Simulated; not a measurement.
**F2HSn: atomisation energy in Python**

How much energy holds F2HSn together? The task is an atomisation energy, for F2HSn. SMILES: [F][SnH][F].

Program: the Python package of the program. Level of theory: CAM-B3LYP/def2-SVP. These are calculated values, not measurements.

## Step 1: Starting point

Bond lengths: F1–Sn2 2.006 Å, Sn2–F3 1.934 Å, Sn2–H4 1.749 Å. Angles: F1–Sn2–F3 110.2°, F1–Sn2–H4 107.8°, F3–Sn2–H4 107.7°.

No structure file is read: the coordinates are typed or built in the script.

## Step 2: The script

The input, f2hsn.py:

```python
# -*- coding: utf-8 -*-
"""Atomisation energy of F2HSn at the given geometry."""

from collections import Counter

import dft as az
from ase import Atoms


def energy_of(molecule, charge=0, unpaired=0):
    calc = (
        molecule.calculation()
        .basis(gaussian="def2-SVP")
        .functional("cam_b3lyp")  # exchange and correlation
    )
    if charge:
        calc = calc.charge(charge)
    if unpaired:
        calc = calc.spin("collinear", total=unpaired)
    report = calc.run(threads=1, pin="off").report
    if report["published_state_doubts"]:
        print("  doubts:", report["published_state_doubts"])
    return report["free_energy_ev"]


def main():
    atoms = Atoms(["F", "Sn", "F", "H"], positions=[
        (0.6743, -1.36, 1.1),
        (-0.4626, -0.0186, 0.1335),
        (0.2955, 1.7518, 0.3118),
        (-0.4517, -0.4335, -1.5655),
    ])
    geometry = az.Crystal.molecule_from_ase(atoms)

    # Hund ground states
    unpaired = {"F": 1, "Sn": 2, "H": 1}
    counts = Counter(site.symbol for site in geometry.cartesian_sites)
    atom_energy = {s: energy_of(az.Crystal.molecule().atom(s, (0, 0, 0)), 0, unpaired[s]) for s in counts}
    whole = energy_of(geometry, 0, 1)
    for s, e in atom_energy.items():
        print(f"{s:2s} x{counts[s]}  {e:14.5f} eV")
    print(f"F2HSn: {whole:.5f} eV")
    split = sum(counts[s] * e for s, e in atom_energy.items()) - whole
    print(f"atomisation energy (no zero-point term): {96.485332 * split:.1f} kJ/mol, {split / sum(counts.values()):.3f} eV an atom")


if __name__ == "__main__":
    main()
```

## Step 3: The calls as engine input

The package turns the script's settings into the engine's input (first run):

```yaml
crystal:
  periodic: [false, false, false]
  atoms:
    - { symbol: F, position_ang: [0.0, 0.0, 0.0] }
basis:
  gaussian:
    orbitals: def2-SVP
hamiltonian:
  xc: cam_b3lyp
magnetization:
  spin_polarized: true
  initial_magnetization: 1.0
```

## Step 4: Running it

On the command line:

```
$ python f2hsn.py
```

Output:

```text
F  x2     -2710.70462 eV
Sn x1     -5829.51012 eV
H  x1       -13.54842 eV
F2HSn: -11275.48638 eV
atomisation energy (no zero-point term): 1063.1 kJ/mol, 2.755 eV an atom
```

It took 6.3 s on 1 thread of Arm Neoverse N1, shared host; peak memory 0.23 GiB.

## Step 5: What changed from run to run

The engine's inputs for the other runs:

Run 2, against run 1:

```diff
@@ -4 +4 @@
-    - { symbol: F, position_ang: [0.0, 0.0, 0.0] }
+    - { symbol: Sn, position_ang: [0.0, 0.0, 0.0] }
@@ -12 +12 @@
-  initial_magnetization: 1.0
+  initial_magnetization: 2.0
```

Run 3, against run 1:

```diff
@@ -4 +4 @@
-    - { symbol: F, position_ang: [0.0, 0.0, 0.0] }
+    - { symbol: H, position_ang: [0.0, 0.0, 0.0] }
```

Run 4, against run 1:

```diff
@@ -4 +4,4 @@
-    - { symbol: F, position_ang: [0.0, 0.0, 0.0] }
+    - { symbol: F, position_ang: [0.6743, -1.36, 1.1] }
+    - { symbol: Sn, position_ang: [-0.4626, -0.0186, 0.1335] }
+    - { symbol: F, position_ang: [0.2955, 1.7518, 0.3118] }
+    - { symbol: H, position_ang: [-0.4517, -0.4335, -1.5655] }
```

Lines on the test bed's own set-up are left out of the output.

A comment line of the script is reworded here; the code is as run.

## Step 6: What each run gave

One row for each of the 4 runs:

| run | system | unpaired or total moment | energy (eV) | <S²> | SCF cycles | CPU time (s) |
| --- | --- | --- | --- | --- | --- | --- |
| 1 | F | 1 | -2710.7046 | 0.75 | 11 | 0.27 |
| 2 | Sn | 2 | -5829.5101 | 2.00 | 14 | 0.76 |
| 3 | H | 1 | -13.5484 | 0.75 | 8 | 0.13 |
| 4 | F2HSn | 1 | -11275.4864 | 0.76 | 20 | 4.4 |

Totals carry meaning only in balanced differences at one level of theory.

## Step 7: Summary of results

| quantity | value |
| --- | --- |
| atomisation energy, no zero point | 1063.1 kJ/mol |
| runs compared | 4 |

**Reading.** Zero-point motion and spin-orbit terms of the atoms are left out, and both would lower it. 1063.1 kJ/mol from the electronic energies, without the zero-point term. What to keep in mind:
- The geometry is a force-field or estimated start, not a minimum of this method, and the basis set is short of its limit. All parts are taken at fixed geometry, without zero-point energy.
- def2 sets replace the cores of elements past krypton by effective core potentials.
- The species is open-shell (spin multiplicity 2).
- The spin-orbit lowering of heavy atoms is left out.
